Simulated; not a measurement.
# Sc16CO: the cost of one run

Method: DFT PBE, scalar-relativistic, plane waves, PAW.

## 1. Starting point

Symmetry: P6_3/mmc, No. 194, hexagonal system. The conventional cell has a = 3.309 Å, b = 3.309 Å, c = 5.268 Å, α = 90.00°, β = 90.00°, γ = 120.00°. Around Sc (site symmetry -6m2) lie 12 Sc at 3.25 to 3.31 Å.

Coordinates:

```cif
data_structure
_symmetry_space_group_name_H-M 'P 1'
_symmetry_Int_Tables_number 1
_cell_length_a 3.3088
_cell_length_b 3.3088
_cell_length_c 5.2680
_cell_angle_alpha 90.000
_cell_angle_beta 90.000
_cell_angle_gamma 120.000
_cell_volume 49.95
loop_
_atom_site_label
_atom_site_type_symbol
_atom_site_fract_x
_atom_site_fract_y
_atom_site_fract_z
_atom_site_occupancy
Sc1 Sc 0.33333 0.66667 0.25000 1
Sc2 Sc 0.66667 0.33333 0.75000 1
```

The structure comes from the Crystallography Open Database.

## 7. Plan of the scan

Atoms count from 1 in the order of the input.

CO stands on one site of a rigid substrate at a fixed height and bond length while its axis is turned; the height is held at 1.87 Å.

The axes are (1) tilt of the C17-O18 axis from the surface normal: 7 values from 0 to 90 °; (2) azimuth of the C17-O18 axis from a direction equivalent to the long diagonal of the hexagonal surface cell: 12 values from 0 to 330 °, periodic.

Nothing else is relaxed. Points are written as (first, second).

(The set-up runs are not shown.)

## 8. Grid point (15°, 180°)

input.yaml

```yaml
crystal:
  lattice:
    - [6.6389479791, 0.0, 0.0]
    - [-3.3194739895, 5.7494976043, 0.0]
    - [0.0, 0.0, 25.6851185056]
  atoms:
    - { symbol: Sc, position: [0.3333333333, 0.1666666667, 0.1557321995] }
    - { symbol: Sc, position: [0.3333333333, 0.6666666667, 0.1557321995] }
    - { symbol: Sc, position: [0.8333333333, 0.1666666667, 0.1557321995] }
    - { symbol: Sc, position: [0.8333333333, 0.6666666667, 0.1557321995] }
    - { symbol: Sc, position: [0.1666666667, 0.3333333333, 0.2562305076] }
    - { symbol: Sc, position: [0.1666666667, 0.8333333333, 0.2562305076] }
    - { symbol: Sc, position: [0.6666666667, 0.3333333333, 0.2562305076] }
    - { symbol: Sc, position: [0.6666666667, 0.8333333333, 0.2562305076] }
    - { symbol: Sc, position: [0.3333333333, 0.1666666667, 0.357697452] }
    - { symbol: Sc, position: [0.3333333333, 0.6666666667, 0.357697452] }
    - { symbol: Sc, position: [0.8333333333, 0.1666666667, 0.357697452] }
    - { symbol: Sc, position: [0.8333333333, 0.6666666667, 0.357697452] }
    - { symbol: Sc, position: [0.1666666667, 0.3333333333, 0.4549373017] }
    - { symbol: Sc, position: [0.1666666667, 0.8333333333, 0.4549373017] }
    - { symbol: Sc, position: [0.6666666667, 0.3333333333, 0.4549373017] }
    - { symbol: Sc, position: [0.6666666667, 0.8333333333, 0.4549373017] }
    - { symbol: C, position: [0.4166666667, 0.8333333333, 0.5277421049] }
    - { symbol: O, position: [0.3905574209, 0.7811148417, 0.5713655735] }
basis:
  ecutwfc: 420
kpoints:
  mp_grid: { grid: [6, 6, 1] }
hamiltonian:
  xc: pbe
scf:
  occupations: { method: gaussian, width: 0.1 }
output:
  forces: true
  eigenvalues: true
efield:
  axis: 3
  dipole_correction: true
  ramp_width: 0.04
```

Started as:

```console
$ dft run input.yaml --threads 4 --pin off --max-ram 12288MiB --backend cpu --events-out ev --progress --plain --runs-dir out
```

What time and memory should one allow on 4 threads of Intel Xeon 6975P-C (Granite Rapids), shared host?

About 18 s, with a peak of 2.7 GiB.
